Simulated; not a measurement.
# Fr²⁺ in [Xe] 4f14 5d9.75 6s2 6p5.25: an all-electron calculation

Wanted: eigenvalues, radial structure and energy terms of the francium ion Fr2+.

The numbers are computed with a radial shooting solver on a logarithmic mesh, Libxc functionals (Dirac Kohn-Sham, exchange-only PBE, spin-unpolarised, spherical densities, finite nucleus; open shells fill j = l - 1/2 first), except any that are marked as measured or tabulated.

## Step 1: The system

```
element            : francium (Z = 87)
charge             : +2
electrons          : 85
configuration      : [Xe] 4f14 5d9.75 6s2 6p5.25
nuclear rms radius : 5.6951 fm
```

In the logs a row gives level, spin channel, occupation and eigenvalue; Etot, Ekin, Encl (electron-nucleus), Eh (Hartree) and Exc are energies, all in hartree; err is the last residual, it the number of iterations.

## Step 2: Self-consistent calculation

The run's settings:

```text
Z 87
configuration [Xe] 4f14 5d9.75 6s2 6p5.25 7s0 5f0 6d0 7p0
relativity Dirac
functional pbe,
spin unpolarised
j_filling energy
nucleus finite rms 5.6951 fm
c 137.035999084
```

The program printed:

```text
1s1/2   1   2.0000       -3716.05059570
2s1/2   1   2.0000        -679.68792050
2p1/2   1   2.0000        -654.65309623
2p3/2   1   4.0000        -547.75362584
3s1/2   1   2.0000        -168.07678108
3p1/2   1   2.0000        -156.61759625
3p3/2   1   4.0000        -132.36227312
3d3/2   1   4.0000        -113.67861287
3d5/2   1   6.0000        -108.62288036
4s1/2   1   2.0000         -41.09838365
4p1/2   1   2.0000         -36.01007589
4p3/2   1   4.0000         -29.87335476
4d3/2   1   4.0000         -21.61981664
4d5/2   1   6.0000         -20.47781272
4f5/2   1   6.0000          -9.68718390
4f7/2   1   8.0000          -9.40709554
5s1/2   1   2.0000          -8.69821582
5p1/2   1   2.0000          -6.82550238
5p3/2   1   4.0000          -5.50632064
5d3/2   1   4.0000          -2.79443818
5d5/2   1   5.7500          -2.61019567
6s1/2   1   2.0000          -1.57426502
6p1/2   1   2.0000          -1.08974764
6p3/2   1   3.2500          -0.90332548
7s1/2   1   0.0000          -0.43780748
5f5/2   1   0.0000          -0.23763966
5f7/2   1   0.0000          -0.23216330
6d3/2   1   0.0000          -0.39837996
6d5/2   1   0.0000          -0.38575741
7p1/2   1   0.0000          -0.32954661
7p3/2   1   0.0000          -0.29686569
Etot -24311.77730263512
Ekin 28948.73022650271
Encl -61996.503628675724
Eh 9162.945144263089
Exc -426.94904472519386
err 2.784679946123536e-09
it 15
```

## Step 3: Orbitals and density

Radial moments (bohr):

```csv
level,occupation,energy (eV),<r>,outermost maximum (interpolated),90 % within,nodes
1s1/2,2,-101119,0.01481,0.00895,0.0273,0
2s1/2,2,-18495.3,0.06149,0.0528,0.0969,1
2p1/2,2,-17814.0,0.05011,0.0382,0.0843,0
2p3/2,4,-14905.1,0.05966,0.0465,0.0969,0
3s1/2,2,-4573.6,0.1599,0.149,0.236,2
3p1/2,2,-4261.8,0.1506,0.138,0.227,1
3p3/2,4,-3601.8,0.1679,0.155,0.251,1
3d3/2,4,-3093.4,0.1453,0.119,0.226,0
3d5/2,6,-2955.8,0.1505,0.124,0.233,0
4s1/2,2,-1118.3,0.3501,0.332,0.502,3
4p1/2,2,-979.88,0.3495,0.329,0.507,2
4p3/2,4,-812.90,0.3850,0.362,0.557,2
4d3/2,4,-588.31,0.3850,0.351,0.572,1
4d5/2,6,-557.23,0.3960,0.361,0.587,1
4f5/2,6,-263.60,0.3944,0.312,0.618,0
4f7/2,8,-255.98,0.4001,0.316,0.626,0
5s1/2,2,-236.69,0.7503,0.705,1.06,4
5p1/2,2,-185.73,0.7885,0.731,1.13,3
5p3/2,4,-149.83,0.8707,0.804,1.24,3
5d3/2,4,-76.041,1.012,0.892,1.49,2
5d5/2,5.75,-71.027,1.045,0.918,1.54,2
6s1/2,2,-42.838,1.734,1.57,2.48,5
6p1/2,2,-29.654,1.982,1.75,2.87,4
6p3/2,3.25,-24.581,2.229,1.96,3.23,4
7s1/2,0,-11.913,4.128,3.82,5.82,6
6d3/2,0,-10.840,3.387,2.84,5.04,3
6d5/2,0,-10.497,3.493,2.95,5.18,3
5f5/2,0,-6.467,3.059,1.72,5.37,1
```

The radial density on a logarithmic grid:

```csv
r (bohr),4πr²ρ (e/bohr)
0.000798,12.46
0.00128,23.87
0.00207,43.78
0.00331,73.13
0.00535,107.9
0.00865,130.2
0.0139,123.9
0.0224,117.7
0.0359,154.6
0.0581,154.0
0.0931,138.1
0.151,146.8
0.243,95.48
0.390,95.05
0.630,35.94
1.01,20.85
1.63,7.383
2.62,2.294
4.23,0.1311
```

Radial Coulomb (F) and exchange (G) integrals, eV:

```csv
integral,shells,value
F0,"6p3/2, 6p3/2",10.994
F2,"6p3/2, 6p3/2",6.000
F0,"6p3/2, 6p1/2",11.600
F2,"6p3/2, 6p1/2",6.236
G0,"6p3/2, 6p1/2",11.039
G2,"6p3/2, 6p1/2",6.069
F0,"6p3/2, 6s1/2",12.190
G1,"6p3/2, 6s1/2",7.248
F0,"6p3/2, 5d5/2",13.505
F2,"6p3/2, 5d5/2",4.316
```

X-ray form factor f at sin θ/λ (1/Å): 0.05: 83.96, 0.15: 77.25, 0.25: 68.84, 0.4: 58.22, 0.6: 47.31, 1: 32.88, 1.5: 22.14.

## Step 4: What came out

```
                        quantity                   value
                    total energy     -24311.7773 hartree
exchange-correlation share of it                  1.76 %
                            −T/E                  1.1907
          highest occupied level       6p3/2, -24.581 eV
    most extended occupied level  6p3/2, <r> = 2.23 bohr
 radius at density 0.001 e/bohr³               4.01 bohr
    maxima of the radial density                       4
```

6 principal shells are occupied and 4 maxima appear in the radial density; where shells overlap, one shows as a shoulder or not at all. −T/E is 1.191: with relativity the kinetic term as defined here no longer equals −E. This is not the tabulated ground configuration, so its levels and sizes aren't those of the ground state, and no measured value stands beside it.

Time and hardware: the run behind this took 0.18 s (wall time) on one thread (processor not recorded).
